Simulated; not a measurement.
# SnSe4: from a guess to a relaxed structure

Aim: relax a trial structure of SnSe4 and see where it ends.

Method: DFT PBE, scalar-relativistic, plane waves, PAW.

1 further run of the same task is left out (it didn't finish). Runs told in other sessions of the task aren't counted.

## 1. The structure to begin with

The structure is cubic, space group Im-3m (No. 229). The conventional cell has a = 6.577 Å, b = 6.577 Å, c = 6.577 Å, α = 90.00°, β = 90.00°, γ = 90.00°. Sn (site symmetry m-3m) is surrounded by 8 Se at 2.85 Å. Se (site symmetry -3m) is surrounded by 2 Sn at 2.85 Å.

As a file:

```
CELL_PARAMETERS angstrom
-3.28848 3.28848 3.28848
3.28848 -3.28848 3.28848
3.28848 3.28848 -3.28848
ATOMIC_POSITIONS crystal
Sn 0.00000 0.00000 0.00000
Se 0.00000 0.00000 0.50000
Se 0.50000 0.00000 0.00000
Se 0.00000 0.50000 0.00000
Se 0.50000 0.50000 0.50000
```

The cell is invented: species swapped into a database cell of Hg4Pt (Im-3m, No. 229), with Se on the Hg sites and Sn on the Pt sites. The dimensions are guesses.

## 2. The guess as it stands, on a coarse mesh

File input.yaml:

```yaml
crystal:
  lattice:
    - [-3.28847905, 3.28847905, 3.28847905]
    - [3.28847905, -3.28847905, 3.28847905]
    - [3.28847905, 3.28847905, -3.28847905]
  atoms:
    - { symbol: Sn, position: [0.0, 0.0, 0.0] }
    - { symbol: Se, position: [0.0, 0.0, 0.5] }
    - { symbol: Se, position: [0.5, 0.0, 0.0] }
    - { symbol: Se, position: [0.0, 0.5, 0.0] }
    - { symbol: Se, position: [0.5, 0.5, 0.5] }
basis:
  ecutwfc: 420
kpoints:
  mp_grid: { grid: [4, 4, 4] }
hamiltonian:
  xc: pbe
scf:
  occupations: { method: gaussian, width: 0.1 }
  lower_state_search: "off"
output:
  forces: true
  stress: true
  eigenvalues: true
```

Started as:

```
$ dft run input.yaml --threads 1 --pin off --max-ram 2560MiB --backend cpu --events-out ev --progress --plain --runs-dir out
```

Standard output:

```text
[... 31 lines left out ...]
SCF 1 converged in 6 iterations: F = -27898.518030 eV  dr2 = 3.99e-8
SCF converged after 6 iterations
Free energy (F): -27898.518030 eV
Harris-Foulkes:  -27898.518030 eV  (|F-HF|=3.84e-8)
Internal energy: -27898.486696 eV  (E = F + TS)
E sigma→0 (E₀):  -27898.502363 eV
Entropy (-TS):   -0.031334 eV (-6.267 meV/atom)
Fermi energy:    6.766194 eV
--- Per-component energies (eV) ---
  E_band       = -1752.988596
  E_kinetic    = 650.293380
  E_local      = -11236.670796  (includes V_loc(G=0)·N_el)
  E_nonlocal   = -2410.854288
  E_hartree    = 5605.819646
  E_xc         = -793.272356
  E_vxc        = -480.565457  (∫ρ·V_xc dr)
  E_paw        = -11785.285790  (= ΣΔE_a)
  E_vpaw       = 513.179122  (= ΣTr[D̂ρ^β])
  E_aug_tail   = -0.002327  (compensation charges beyond the density's cutoff)
  E_ewald      = -7928.514165
  E_smearing   = -0.031334  (= −TS)
  E_closure    = -0.000000  (closes the sum)
  Σ components = -27898.518030   (vs F -27898.518030, Δ=0.00e0)
--- Forces (eV/Å), atoms counted from 1 ---
  atom   1  Sn    -0.00000000     0.00000000     0.00000000
  atom   2  Se     0.00000000    -0.00000000    -0.00000000
  atom   3  Se     0.00000000    -0.00000000    -0.00000000
  atom   4  Se     0.00000000    -0.00000000     0.00000000
  atom   5  Se     0.00000000    -0.00000000     0.00000000
  max |Σ_I F_I| component: 4.34e-29 eV/Å
--- Stress (GPa, compression-positive) ---
       -1.616202      -0.000000       0.000000
       -0.000000      -1.616202       0.000000
       -0.000000      -0.000000      -1.616202
  P = ⅓ Tr σ = -1.6162 GPa (-16.162 kbar)
--- Band table (eV; the first three rows and the last of 8) ---
  k-point 0: bands = ["-40.9997", "-40.9983", "-40.9983", "-40.9983", "-40.9813", "-40.9813", "-40.9794", "-40.9794", "-40.9794", "-40.9770", "-40.9770", "-40.9770", "-40.9327", "-40.9327", "-40.9311", "-40.9311", "-40.9311", "-40.9301", "-40.9301", "-40.9301", "-14.9420", "-14.9420", "-14.9420", "-14.9013", "-14.9013", "-7.2883", "-5.0478", "-5.0478", "-5.0478", "1.5820", "1.6499", "1.6499", "1.6499", "3.6837", "3.6837", "3.6837", "6.8269", "6.8269", "6.8269", "7.4803", "8.5071", "8.5071", "10.7851", "10.7851", "12.1497", "13.9456", "13.9456"]
  k-point 1: bands = ["-40.9995", "-40.9985", "-40.9983", "-40.9983", "-40.9810", "-40.9807", "-40.9797", "-40.9791", "-40.9791", "-40.9777", "-40.9773", "-40.9773", "-40.9325", "-40.9324", "-40.9313", "-40.9310", "-40.9310", "-40.9305", "-40.9302", "-40.9302", "-14.9422", "-14.9407", "-14.9390", "-14.9016", "-14.9016", "-7.0191", "-5.4266", "-5.1731", "-5.0860", "0.1154", "1.7383", "2.4173", "3.7206", "3.8381", "3.9706", "4.2715", "5.9914", "6.2449", "6.6627", "7.0568", "7.6046", "8.1622", "11.5489", "11.5762", "11.8906", "12.7164", "13.1530"]
  k-point 2: bands = ["-40.9990", "-40.9989", "-40.9983", "-40.9983", "-40.9804", "-40.9803", "-40.9792", "-40.9792", "-40.9788", "-40.9788", "-40.9776", "-40.9776", "-40.9319", "-40.9319", "-40.9314", "-40.9314", "-40.9309", "-40.9309", "-40.9304", "-40.9303", "-14.9424", "-14.9393", "-14.9359", "-14.9018", "-14.9018", "-6.4056", "-6.1566", "-5.2890", "-5.1233", "-0.3358", "1.8207", "3.8406", "3.9166", "4.3151", "4.7155", "4.9522", "5.0894", "5.7697", "5.8304", "7.2757", "7.5365", "7.6431", "8.7869", "12.0058", "12.8365", "13.9360", "14.1727"]
  k-point 7: bands = ["-40.9989", "-40.9989", "-40.9989", "-40.9976", "-40.9809", "-40.9809", "-40.9809", "-40.9786", "-40.9786", "-40.9786", "-40.9767", "-40.9767", "-40.9321", "-40.9321", "-40.9321", "-40.9312", "-40.9312", "-40.9312", "-40.9295", "-40.9295", "-14.9361", "-14.9361", "-14.9361", "-14.9023", "-14.9023", "-6.0686", "-6.0686", "-6.0686", "-4.2874", "-2.2316", "2.6046", "2.6046", "4.1274", "4.1274", "4.1274", "7.3705", "7.3705", "7.3705", "7.9153", "7.9153", "7.9153", "8.3132", "8.3132", "8.3132", "8.7020", "14.6194", "14.6194"]
```

Wall time 5.6 s (1 thread of Intel Xeon at 2.50GHz (Skylake/Cascade Lake), shared host); peak memory 0.42 GiB.

From the probe: pressure -1.6 GPa, largest force 0.00 eV/Å, gap on this mesh none (metal). The coarse relaxation is skipped.

(Part 1 of 2 ends here.)
